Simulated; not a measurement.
# Mo2Rh: one candidate of a structure search, part 2 of 2

Aim: relax a trial structure of Mo2Rh and see where it ends.

DFT PBE, scalar-relativistic, plane waves, PAW. The steps go on from the part before.

**5. Relaxation on the finer mesh**

The end of the coarse run is made exact in the group found at a tolerance of 0.06 Å and reduced to its primitive cell.

Contents of input.yaml:

```yaml
crystal:
  lattice:
    - [0.0, 2.9933536426, 2.9933536426]
    - [2.9933536426, 0.0, 2.9933536426]
    - [2.9933536426, 2.9933536426, 0.0]
  atoms:
    - { symbol: Mo, position: [0.75, 0.75, 0.75] }
    - { symbol: Mo, position: [0.25, 0.25, 0.25] }
    - { symbol: Rh, position: [0.0, 0.0, 0.0] }
basis:
  ecutwfc: 420
kpoints:
  mp_grid: { grid: [14, 14, 14] }
hamiltonian:
  xc: pbe
scf:
  occupations: { method: gaussian, width: 0.1 }
output:
  forces: true
  stress: true
  eigenvalues: true
relax:
  adjacent_minimum: "off"
  f_tol: 0.01
  max_steps: 80
  cell: { stress_tol: 0.05 }
```

Command:

```console
> dft run input.yaml --threads 1 --pin off --max-ram 2560MiB --backend cpu --events-out ev --progress --plain --runs-dir out
```

The program printed:

```text
Warning: RAYON_NUM_THREADS=1 ignored (pool sized by the plan → 1); use --threads N
Engine: dft, aarch64-unknown-linux-gnu
Pseudopotentials: kind: paw
Pseudopotential: Mo, paw, valence charge 14, recommended cutoff 420 eV (normal), Mo.paw
Pseudopotential: Rh, paw, valence charge 17, recommended cutoff 420 eV (normal), Rh.paw
Functional definition: PBE
  parameter kappa = 0.804
  parameter beta = 0.06672455060314922
  exchange = pbe_x(kappa = kappa, mu = beta*pi^2/3)
  correlation = pbe_c(beta = beta)
Crystal: 3 atoms, lattice volume = 53.642 Å³
Basis set: ecut = 420 eV, 1067 PW (Γ), exchange–correlation on 60×60×60 points (8 copies of the dense FFT grid, shifted against one another)
Bands: 27, of which v1, the nominal top of the filled ones, is band 23 counted from 1 (22 counted from 0)
Symmetry: 48 space group operations
Space group: Fm-3m (ITA 225), of the structure as read, at distance tolerance 3.8e-5 Å
k-points: 104 of 2744
Non-local potential: Mo, projectors of the file, l = 0: 3, l = 1: 2, l = 2: 2, l = 3: 1
Non-local potential: Rh, projectors of the file, l = 0: 3, l = 1: 2, l = 2: 2, l = 3: 1
PAW form: soft (Blöchl's): semilocal exchange-correlation on the pseudo side does not see the compensation charge
PAW one-centre angular grid: Mo, 590 points (default); XC on 64 Gauss nodes
PAW one-centre angular grid: Rh, 590 points (default); XC on 64 Gauss nodes
Initial density: superposition of atomic densities (neutral atoms: chi_scale 0, normalization atom), corrected by the library's trained network
Initial wavefunctions: pseudopotential atomic-orbital guess
Functional: x = pbe(κ = 0.804, μ = 0.2195149727645171), c = pbe(β = 0.06672455060314922)
SCF iter   1: F=—  HF=-16312.671458 eV  |F-HF|=—  |Δ(HF+E_count)|=         —  Δρ=5.76e-3  dr2=6.77e-3  ethr=1.77e-3  ⟨swp⟩=5.1  Hψ=10112  notcnv=0
preconditioner: auto → Kerker (q_TF=auto, 2.650 Å⁻¹)  [metal: Δε(μ)=0.010 eV  Ē_g=4.068 eV  σ=0.100 eV  W_gap=0.05  n_scr=14 (ndim 8)  ℏωp=23.2 eV  f_vac=0.000  D(μ)=2.82/eV (n_scr^D=26)]
SCF iter   2: F=—  HF=-16312.672746 eV  |F-HF|=—  |Δ(HF+E_count)|=   1.29e-3  Δρ=3.13e-3  dr2=2.45e-3  ethr=1.51e-5  ⟨swp⟩=1.9  Hψ=4120  notcnv=0
SCF iter   3: F=—  HF=-16312.672634 eV  |F-HF|=—  |Δ(HF+E_count)|=   1.12e-4  Δρ=5.54e-4  dr2=3.20e-4  ethr=5.44e-6  ⟨swp⟩=1.0  Hψ=2800  notcnv=0
SCF iter   4: F=—  HF=-16312.672594 eV  |F-HF|=—  |Δ(HF+E_count)|=   3.95e-5  Δρ=2.15e-4  dr2=4.15e-5  ethr=7.11e-7  ⟨swp⟩=1.2  Hψ=2845  notcnv=0
SCF iter   5: F=—  HF=-16312.672592 eV  |F-HF|=—  |Δ(HF+E_count)|=   1.62e-6  Δρ=7.60e-5  dr2=3.99e-6  ethr=9.22e-8  ⟨swp⟩=2.4  Hψ=3705  notcnv=0
SCF iter   6: F=—  HF=-16312.672594 eV  |F-HF|=—  |Δ(HF+E_count)|=   1.25e-6  Δρ=1.82e-5  dr2=1.17e-7  ethr=8.86e-9  ⟨swp⟩=2.0  Hψ=3768  notcnv=0
SCF iter   7: F=-16312.672594 eV  HF=-16312.672594 eV  |F-HF|=5.31e-9  |Δ(HF+E_count)|=   1.67e-7  Δρ=3.03e-6  dr2=3.13e-9  ethr=2.22e-10  ⟨swp⟩=4.4  Hψ=9272  notcnv=0
SCF 1 converged in 7 iterations: F = -16312.672594 eV  dr2 = 3.13e-9
relax step   1: F+E_penalty+E_count = -16312.67259389 eV  Δ(F+E_penalty+E_count) = +0.000e0 eV  max|allowed force component| = 2.385e-18 eV/Å  Δτ_max = 0.0000 Å  P = -0.317 GPa  Ω = 53.642 Å³  (7 SCF iters, dr2 threshold 1.00e-7 eV, accepted)
Crystal: 3 atoms, lattice volume = 53.451 Å³
Basis set: ecut = 420 eV, 1037 PW (Γ), exchange–correlation on 60×60×60 points (8 copies of the dense FFT grid, shifted against one another)
Initial density: handed on by an earlier stage of this run
Initial wavefunctions: those handed on with the density
iter 1 solved again at ethr=3.09e-7 eV; its pass at ethr=3.10e-3 eV (dr2=1.39e-4 eV) is discarded
SCF iter   1: F=—  HF=-16312.672636 eV  |F-HF|=—  |Δ(HF+E_count)|=         —  Δρ=4.33e-4  dr2=1.48e-4  ethr=3.09e-7  ⟨swp⟩=2.0  Hψ=13917  notcnv=0
preconditioner: auto → Kerker (q_TF=auto, 2.651 Å⁻¹)  [metal: Δε(μ)=0.009 eV  Ē_g=4.082 eV  σ=0.100 eV  W_gap=0.05  n_scr=14 (ndim 8)  ℏωp=23.3 eV  f_vac=0.000  D(μ)=2.83/eV (n_scr^D=26)]
SCF iter   2: F=—  HF=-16312.672624 eV  |F-HF|=—  |Δ(HF+E_count)|=   1.13e-5  Δρ=1.72e-4  dr2=2.14e-5  ethr=3.09e-7  ⟨swp⟩=1.5  Hψ=2860  notcnv=0
SCF iter   3: F=—  HF=-16312.672623 eV  |F-HF|=—  |Δ(HF+E_count)|=   9.96e-7  Δρ=4.03e-5  dr2=4.65e-7  ethr=4.75e-8  ⟨swp⟩=1.8  Hψ=2935  notcnv=0
iter 4 did not close the SCF: its close was put off for the readings that it lacked (scf_convergence_deferred on its scf_iter line)
SCF iter   4: F=-16312.672624 eV  HF=-16312.672624 eV  |F-HF|=2.45e-9  |Δ(HF+E_count)|=   7.51e-8  Δρ=4.53e-6  dr2=7.12e-9  ethr=1.03e-9  ⟨swp⟩=2.5  Hψ=4737  notcnv=0
iter 5 did not close the SCF: its close was put off for the readings that it lacked (scf_convergence_deferred on its scf_iter line)
SCF iter   5: F=-16312.672624 eV  HF=-16312.672624 eV  |F-HF|=2.49e-10  |Δ(HF+E_count)|=   3.55e-9  Δρ=1.21e-6  dr2=7.07e-10  ethr=1.58e-11  ⟨swp⟩=2.0  Hψ=5130  notcnv=0
SCF iter   6: F=-16312.672624 eV  HF=-16312.672624 eV  |F-HF|=3.82e-11  |Δ(HF+E_count)|=  1.42e-10  Δρ=3.28e-7  dr2=8.58e-11  ethr=1.57e-12  ⟨swp⟩=1.0  Hψ=6881  notcnv=0
SCF 2 converged in 6 iterations: F = -16312.672624 eV  dr2 = 8.58e-11
relax step   2: F+E_penalty+E_count = -16312.67262356 eV  Δ(F+E_penalty+E_count) = -2.967e-5 eV  max|allowed force component| = 1.234e-17 eV/Å  Δτ_max = 0.0000 Å  P = +0.396 GPa  Ω = 53.451 Å³  energy of the carried Pulay correction = +7.503e-5 eV  (6 SCF iters, dr2 threshold 2.52e-7 eV, rejected (line search))
Crystal: 3 atoms, lattice volume = 53.557 Å³
iter 1 solved again at ethr=9.33e-8 eV; its pass at ethr=3.10e-3 eV (dr2=4.20e-5 eV) is discarded
SCF iter   1: F=—  HF=-16312.672717 eV  |F-HF|=—  |Δ(HF+E_count)|=         —  Δρ=2.41e-4  dr2=4.60e-5  ethr=9.33e-8  ⟨swp⟩=2.0  Hψ=13919  notcnv=0
preconditioner: auto → Kerker (q_TF=auto, 2.650 Å⁻¹)  [metal: Δε(μ)=0.006 eV  Ē_g=4.074 eV  σ=0.100 eV  W_gap=0.04  n_scr=14 (ndim 8)  ℏωp=23.3 eV  f_vac=0.000  D(μ)=2.84/eV (n_scr^D=26)]
SCF iter   2: F=—  HF=-16312.672717 eV  |F-HF|=—  |Δ(HF+E_count)|=   4.81e-7  Δρ=9.55e-5  dr2=6.61e-6  ethr=9.33e-8  ⟨swp⟩=1.6  Hψ=2869  notcnv=0
SCF iter   3: F=—  HF=-16312.672713 eV  |F-HF|=—  |Δ(HF+E_count)|=   4.35e-6  Δρ=2.24e-5  dr2=1.43e-7  ethr=1.47e-8  ⟨swp⟩=1.8  Hψ=2936  notcnv=0
SCF iter   4: F=—  HF=-16312.672712 eV  |F-HF|=—  |Δ(HF+E_count)|=   6.20e-7  Δρ=2.50e-6  dr2=2.18e-9  ethr=3.17e-10  ⟨swp⟩=2.5  Hψ=4823  notcnv=0
SCF iter   5: F=—  HF=-16312.672712 eV  |F-HF|=—  |Δ(HF+E_count)|=  9.93e-10  Δρ=6.34e-7  dr2=1.86e-10  ethr=4.84e-12  ⟨swp⟩=2.0  Hψ=5131  notcnv=0
SCF iter   6: F=-16312.672712 eV  HF=-16312.672712 eV  |F-HF|=1.09e-11  |Δ(HF+E_count)|=  2.91e-11  Δρ=1.61e-7  dr2=1.90e-11  ethr=1.00e-12  ⟨swp⟩=5.7  Hψ=11603  notcnv=0
SCF 3 converged in 6 iterations: F = -16312.672712 eV  dr2 = 1.90e-11
relax step   3: F+E_penalty+E_count = -16312.67271195 eV  Δ(F+E_penalty+E_count) = -1.181e-4 eV  max|allowed force component| = 4.626e-18 eV/Å  Δτ_max = 0.0000 Å  P = -0.001 GPa  Ω = 53.557 Å³  energy of the carried Pulay correction = +3.342e-5 eV  (6 SCF iters, accepted)
Initial wavefunctions: pseudopotential atomic-orbital guess (no wavefunctions were taken with the density)
iter 1 solved again at ethr=1.48e-7 eV; its pass at ethr=3.10e-3 eV (dr2=6.67e-5 eV) is discarded
SCF iter   1: F=—  HF=-16312.672680 eV  |F-HF|=—  |Δ(HF+E_count)|=         —  Δρ=3.51e-6  dr2=1.16e-9  ethr=1.48e-7  ⟨swp⟩=3.2  Hψ=17545  notcnv=0
eigensolver tolerance schedule: the retry pair's looser diagonalisation over-reported the residual by 57349.87 of it (diagonalisation noise at an unbounded share of the residual, at the tolerance the schedule requests for it); recorded, not acted on — ethr = c·dr2/N_el stays at c = 1.0e-1
preconditioner: auto → Kerker (q_TF=auto, 2.650 Å⁻¹)  [metal: Δε(μ)=0.007 eV  Ē_g=4.073 eV  σ=0.100 eV  W_gap=0.04  n_scr=14 (ndim 8)  ℏωp=23.3 eV  f_vac=0.000  D(μ)=2.84/eV (n_scr^D=26)]
SCF iter   2: F=—  HF=-16312.672680 eV  |F-HF|=—  |Δ(HF+E_count)|=   9.99e-9  Δρ=1.95e-6  dr2=4.04e-10  ethr=2.58e-12  ⟨swp⟩=3.8  Hψ=7837  notcnv=0
SCF iter   3: F=—  HF=-16312.672680 eV  |F-HF|=—  |Δ(HF+E_count)|=  1.33e-10  Δρ=7.33e-7  dr2=5.08e-11  ethr=1.00e-12  ⟨swp⟩=2.0  Hψ=5144  notcnv=0
iter 4 did not close the SCF: its close was put off for the readings that it lacked (scf_convergence_deferred on its scf_iter line)
SCF iter   4: F=-16312.672680 eV  HF=-16312.672680 eV  |F-HF|=5.46e-12  |Δ(HF+E_count)|=  3.82e-11  Δρ=7.22e-8  dr2=1.77e-12  ethr=1.00e-12  ⟨swp⟩=1.0  Hψ=2808  notcnv=0
iter 5 did not close the SCF: its close was put off for the readings that it lacked (scf_convergence_deferred on its scf_iter line)
SCF iter   5: F=-16312.672680 eV  HF=-16312.672680 eV  |F-HF|=5.46e-12  |Δ(HF+E_count)|=  3.64e-12  Δρ=2.39e-8  dr2=3.51e-13  ethr=1.00e-12  ⟨swp⟩=1.0  Hψ=2808  notcnv=0
iter 6 did not close the SCF: its close was put off for the readings that it lacked (scf_convergence_deferred on its scf_iter line)
SCF iter   6: F=-16312.672680 eV  HF=-16312.672680 eV  |F-HF|=3.64e-12  |Δ(HF+E_count)|=  3.64e-12  Δρ=7.60e-9  dr2=5.93e-14  ethr=1.00e-12  ⟨swp⟩=1.0  Hψ=2808  notcnv=0
iter 7 did not close the SCF: its close was put off for the readings that it lacked (scf_convergence_deferred on its scf_iter line)
SCF iter   7: F=-16312.672680 eV  HF=-16312.672680 eV  |F-HF|=3.64e-12  |Δ(HF+E_count)|=  3.64e-12  Δρ=2.46e-9  dr2=3.56e-15  ethr=1.00e-12  ⟨swp⟩=1.0  Hψ=2808  notcnv=0
SCF iter   8: F=-16312.672680 eV  HF=-16312.672680 eV  |F-HF|=0.00e0  |Δ(HF+E_count)|=  3.64e-12  Δρ=1.40e-9  dr2=1.14e-15  ethr=1.00e-12  ⟨swp⟩=2.2  Hψ=8278  notcnv=0
SCF 4 converged in 8 iterations: F = -16312.672680 eV  dr2 = 1.14e-15
relax step   4: F+E_penalty+E_count = -16312.67267965 eV  Δ(F+E_penalty+E_count) = +3.230e-5 eV  max|allowed force component| = 3.469e-18 eV/Å  Δτ_max = 0.0000 Å  P = -0.001 GPa  Ω = 53.557 Å³  stress off target by 8.06e-4 GPa  SCF on the basis re-selected at this cell (its energy is not comparable with the rows above)  (8 SCF iters)
basis re-selected at this cell: Δ(F+E_penalty+E_count) = +3.230e-5 eV, ΔP = +0.000 GPa vs the last step (what re-selecting the basis moved, of the pressure what is left beyond the Pulay correction that the steps carried, after the strain that the cell walked since its last selection, with what the two solves' SCF thresholds leave and, on support functions, any second-order correction that the steps lacked; it is no measure of the basis error at this ecutwfc). This SCF's stress stands 8.06e-4 GPa from its target on what of the cell is left free (relax.cell.stress_tol is 5.00e-2 GPa) and its largest allowed force component is 3.47e-18 eV/Å (relax.f_tol is 1.00e-2 eV/Å): within both
SCF converged after 8 iterations
Free energy (F): -16312.672680 eV
Harris-Foulkes:  -16312.672680 eV  (|F-HF|=0.00e0)
Internal energy: -16312.658503 eV  (E = F + TS)
E sigma→0 (E₀):  -16312.665591 eV
Entropy (-TS):   -0.014177 eV (-4.726 meV/atom)
Fermi energy:    17.611403 eV
--- Per-component energies (eV) ---
  E_band       = -378.759923
  E_kinetic    = 1451.608481
  E_local      = -4099.807076  (includes V_loc(G=0)·N_el)
  E_nonlocal   = 640.185906
  E_hartree    = 1460.380045
  E_xc         = -586.529199
  E_vxc        = -733.418058  (∫ρ·V_xc dr)
  E_paw        = -9988.897494  (= ΣΔE_a)
  E_vpaw       = -558.090256  (= ΣTr[D̂ρ^β])
  E_aug_tail   = 0.000988  (compensation charges beyond the density's cutoff)
  E_ewald      = -5189.600153
  E_smearing   = -0.014177  (= −TS)
  E_closure    = 0.000000  (closes the sum)
  Σ components = -16312.672680   (vs F -16312.672680, Δ=0.00e0)
--- Forces (eV/Å), atoms counted from 1 ---
  atom   1  Mo    -0.00000000     0.00000000     0.00000000
  atom   2  Mo    -0.00000000    -0.00000000    -0.00000000
  atom   3  Rh    -0.00000000     0.00000000     0.00000000
  max |Σ_I F_I| component: 4.63e-18 eV/Å
--- Stress (GPa, compression-positive) ---
       -0.000806      -0.000000      -0.000000
       -0.000000      -0.000806      -0.000000
       -0.000000      -0.000000      -0.000806
  P = ⅓ Tr σ = -0.0008 GPa (-0.008 kbar)
--- Band table (eV; the first three rows and the last of 104) ---
  k-point 0: bands = ["-61.7029", "-43.5073", "-43.3949", "-29.6107", "-29.6107", "-29.6107", "-17.7033", "-17.7033", "-17.7033", "-17.3571", "-17.3571", "-17.3571", "10.8847", "12.5485", "12.5485", "13.9738", "13.9738", "13.9738", "14.8138", "14.8138", "14.8138", "17.7673", "17.7673", "19.8819", "19.8819", "19.8819", "20.8078"]
  k-point 1: bands = ["-61.7028", "-43.5060", "-43.3963", "-29.6108", "-29.6108", "-29.6104", "-17.6990", "-17.6990", "-17.6980", "-17.3637", "-17.3615", "-17.3615", "10.9690", "12.5854", "12.5854", "13.8740", "13.9344", "13.9344", "14.8861", "14.8861", "14.9129", "17.7591", "17.7591", "19.7208", "19.7942", "19.7942", "20.7414"]
  k-point 2: bands = ["-61.7028", "-43.5022", "-43.4006", "-29.6112", "-29.6112", "-29.6096", "-17.6863", "-17.6863", "-17.6828", "-17.3824", "-17.3744", "-17.3744", "11.2149", "12.6932", "12.6932", "13.6869", "13.8423", "13.8423", "15.0746", "15.0746", "15.0920", "17.7344", "17.7344", "19.3015", "19.5485", "19.5485", "20.5547"]
  k-point 103: bands = ["-61.7023", "-43.4576", "-43.4485", "-29.6164", "-29.6093", "-29.6052", "-17.7709", "-17.7359", "-17.5698", "-17.4867", "-17.3245", "-17.3128", "12.7509", "12.8957", "12.9339", "13.5788", "13.8101", "14.7364", "15.5392", "16.1323", "16.2100", "16.9909", "17.3517", "18.5448", "18.8086", "19.1629", "19.1697"]
--- Relaxed structure (3 steps of the walk, 2 accepted, 1 SCFs on fresh bases) ---
  F+E_penalty+E_count = -16312.67267965 eV   max|allowed force component| = 3.469e-18 eV/Å   (the final SCF, on the basis selected at the relaxed cell)
  cell:  # Å, volume = 53.5568 Å³
    - [5.095372032895587e-35, 2.991770300688925, 2.991770300688925]
    - [2.991770300688925, 1.0190744065791179e-34, 2.991770300688925]
    - [2.991770300688925, 2.991770300688925, -1.019074406579118e-34]
  atoms:
    - { symbol: Mo, position: [0.75, 0.75, 0.75] }
    - { symbol: Mo, position: [0.25, 0.25, 0.25] }
    - { symbol: Rh, position: [-3.0313062163277393e-35, 1.9422141625572942e-35, 2.657105356827125e-35] }
```

Run time: 24 s. Hardware: 1 thread of Arm Neoverse V2, shared host; peak memory 0.42 GiB.

Step by step:

| step | E - E(step 1) (eV/cell) | largest force component (eV/Å) | pressure (GPa) | volume (Å³) |
| --- | --- | --- | --- | --- |
| 1 | 0.0000 | 0.0000 | -0.32 | 53.64 |
| 2 | 0.0000 | 0.0000 | 0.40 | 53.45 |
| 3 | -0.0001 | 0.0000 | 0.00 | 53.56 |
| 4 | -0.0001 | 0.0000 | 0.00 | 53.56 |

Step 1 is the start. Step 4 repeats the geometry before it on a plane-wave basis chosen anew for that cell, so its energy need not be comparable with the rows above. Step 2 was tried and not accepted.

Lengths and angles in the start's conventional setting:

|  | before | after | change |
| --- | --- | --- | --- |
| a (Å) | 5.987 | 5.984 | -0.1 % |
| b (Å) | 5.987 | 5.984 | -0.1 % |
| c (Å) | 5.987 | 5.984 | -0.1 % |
| volume (Å³/atom) | 17.88 | 17.85 | -0.2 % |
| shortest distance (Å) | 2.592 | 2.591 | -0.1 % |
| space group (0.01 Å) | Fm-3m | Fm-3m | same |

The run keeps the 48 symmetry operations of the start, so it could not have lowered the symmetry.

**6. The same system, input altered**

Changes to input.yaml since step 5:

```diff
@@ -12,3 +12,3 @@
 kpoints:
-  mp_grid: { grid: [14, 14, 14] }
+  mp_grid: { grid: [1, 1, 1] }
 hamiltonian:
@@ -17,6 +17,7 @@
   occupations: { method: gaussian, width: 0.1 }
+  max_iter: 50
 output:
   forces: true
+  eigenvalues: true
   stress: true
-  eigenvalues: true
 relax:
```

Command:

```console
> dft run input.yaml --threads 1 --pin off --max-ram 2560MiB --backend cpu --events-out ev --progress --plain --runs-dir out
```

The program printed, shortened:

```text
Warning: RAYON_NUM_THREADS=1 ignored (pool sized by the plan → 1); use --threads N
[...]
Pseudopotentials: kind: paw
Pseudopotential: Mo, paw, valence charge 14, recommended cutoff 420 eV (normal), Mo.paw
Pseudopotential: Rh, paw, valence charge 17, recommended cutoff 420 eV (normal), Rh.paw
Functional definition: PBE
[...]
Crystal: 3 atoms, lattice volume = 53.642 Å³
Basis set: ecut = 420 eV, 1067 PW (Γ), exchange–correlation on 60×60×60 points (8 copies of the dense FFT grid, shifted against one another)
Bands: 27, of which v1, the nominal top of the filled ones, is band 23 counted from 1 (22 counted from 0)
Symmetry: 48 space group operations
Space group: Fm-3m (ITA 225), of the structure as read, at distance tolerance 3.8e-5 Å
k-points: 1
[...]
SCF iter   1: F=—  HF=-16321.194009 eV  |F-HF|=—  |Δ(HF+E_count)|=         —  Δρ=6.80e-2  dr2=3.74e0  ethr=1.77e-3  ⟨swp⟩=5.0  Hψ=98  notcnv=0
[...]
  atom   2  Mo     0.00000000     0.00000000     0.00000000
  atom   3  Rh     0.00000000    -0.00000000     0.00000000
[...]
--- Stress (GPa, compression-positive) ---
        0.016825      -0.000000      -0.000000
       -0.000000       0.016825       0.000000
       -0.000000       0.000000       0.016825
  P = ⅓ Tr σ = 0.0168 GPa (0.168 kbar)
--- Band table (eV) ---
[...]
--- Relaxed structure (5 steps of the walk, 5 accepted, 1 SCFs on fresh bases) ---
  F+E_penalty+E_count = -16320.88782405 eV   max|allowed force component| = 2.477e-27 eV/Å   (the final SCF, on the basis selected at the relaxed cell)
  cell:  # Å, volume = 48.8043 Å³
    - [-2.451451158281144e-33, 2.9005217390534144, 2.9005217390534144]
    - [2.9005217390534144, -5.097412171743185e-33, 2.9005217390534144]
    - [2.9005217390534144, 2.9005217390534144, 1.241797895048265e-33]
  atoms:
    - { symbol: Mo, position: [0.75, 0.75, 0.75] }
    - { symbol: Mo, position: [0.24999999999999997, 0.24999999999999997, 0.24999999999999997] }
    - { symbol: Rh, position: [-6.651141023955986e-33, 5.991709747980132e-33, 6.44560980558094e-33] }
```

Run time: 2.3 s. Hardware: 1 thread of Arm Neoverse V2, shared host; peak memory 0.28 GiB.

**7. Can this result be trusted?**

The program finished normally. That alone doesn't make the input a sound one.

Look at the input: kpoints.mp_grid.grid is [1, 1, 1]. One k-point can't sample the Brillouin zone of so small a cell.

The way back: set kpoints.mp_grid.grid to [14, 14, 14].

```
    run     ending  energy change  pressure (GPa)  gap (eV)  force (eV/Å)  cycles   time
 step 5  converged              0             0.0      0.00          0.00       -   24 s
altered  converged  -2.74 eV/atom             0.0      0.00          0.00       -  2.3 s
```

Changing the k-point mesh moves the energy by -2.74 eV/atom, and the final volume goes from 53.56 to 48.80 Å³. The energy is not variational in the mesh, so the sign tells nothing. Cost: 2.3 s against 24 s.

**8. What came out**

This closing draws on all 2 parts. Changes of volume or cell count from the first structure of part 1.

```
                              quantity                                                                      value
symmetry at the end (tolerance 0.05 Å)                                                space group Fm-3m (No. 225)
                     conventional cell  a = 5.984 Å, b = 5.984 Å, c = 5.984 Å, α = 90.00°, β = 90.00°, γ = 90.00°
                                volume                                                              17.85 Å³/atom
              energy over the elements                                                              +0.76 eV/atom
                       gap on the mesh                                                               none (metal)
```

The space group Fm-3m (No. 225) is kept, and the volume per atom grows by 2.0 % from the first guess. The formation energy is positive, so the separate elements lie lower. No finished test with a distortion of lower symmetry is shown, so the end may be a saddle point. Other magnetic orders were not searched.
